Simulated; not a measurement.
# Mg: a line through an energy map

Program: an electronic-structure code. Level of theory: DFT PBEsol, scalar-relativistic, plane waves, PAW. These are calculated values, not measurements.

### Step 1. The structure to begin with

The structure is tetragonal, space group I4/mmm (No. 139). The conventional cell has a = 3.644 Å, b = 3.644 Å, c = 3.396 Å, α = 90.00°, β = 90.00°, γ = 90.00°. Mg (site symmetry 4/mmm) has 10 Mg at 3.09 to 3.40 Å as nearest neighbours.

Structure file:

```xyz
1
Lattice="-1.8220 1.8220 1.6981 1.8220 -1.8220 1.6981 1.8220 1.8220 -1.6981" Properties=species:S:1:pos:R:3 pbc="T T T"
Mg    0.0000    0.0000    0.0000
```

It goes back to a database entry, which need not be the stable form.

It is the result of an earlier relaxation at this level (volume 22.55 Å³/atom; gap on the mesh: none (metal)).

### Step 2. The scan

The energy is mapped over volume and the cell's shape.

The axes are (1) volume per atom: 7 values from 20.74 to 24.35 Å³; (2) c/a of the conventional cell: 7 values from 0.777 to 1.118.

Nothing else is relaxed (symmetry fixes all fractional coordinates). Energies count from the relaxed crystal. Points are written as (first, second).

### Step 3. The run at (21.34 Å³, 0.777)

File input.yaml:

```yaml
crystal:
  lattice:
    - [-1.9008604433, 1.9008604433, 1.4767784784]
    - [1.9008604433, -1.9008604433, 1.4767784784]
    - [1.9008604433, 1.9008604433, -1.4767784784]
  atoms:
    - { symbol: Mg, position: [0.0, 0.0, 0.0] }
basis:
  ecutwfc: 520.0
kpoints:
  mp_grid: { grid: [20, 20, 20] }
hamiltonian:
  xc: pbesol
scf:
  occupations: { method: gaussian, width: 0.15 }
output:
  forces: true
  stress: true
  eigenvalues: true
```

The run is started by

```bash
$ dft run input.yaml --threads 1 --pin off --max-ram 2048MiB --backend cpu --events-out ev --progress --plain --runs-dir out
```

Q: Estimate wall time and peak memory on 1 thread of Arm Neoverse N1, shared host.

About 13 s, with a peak of 0.43 GiB.
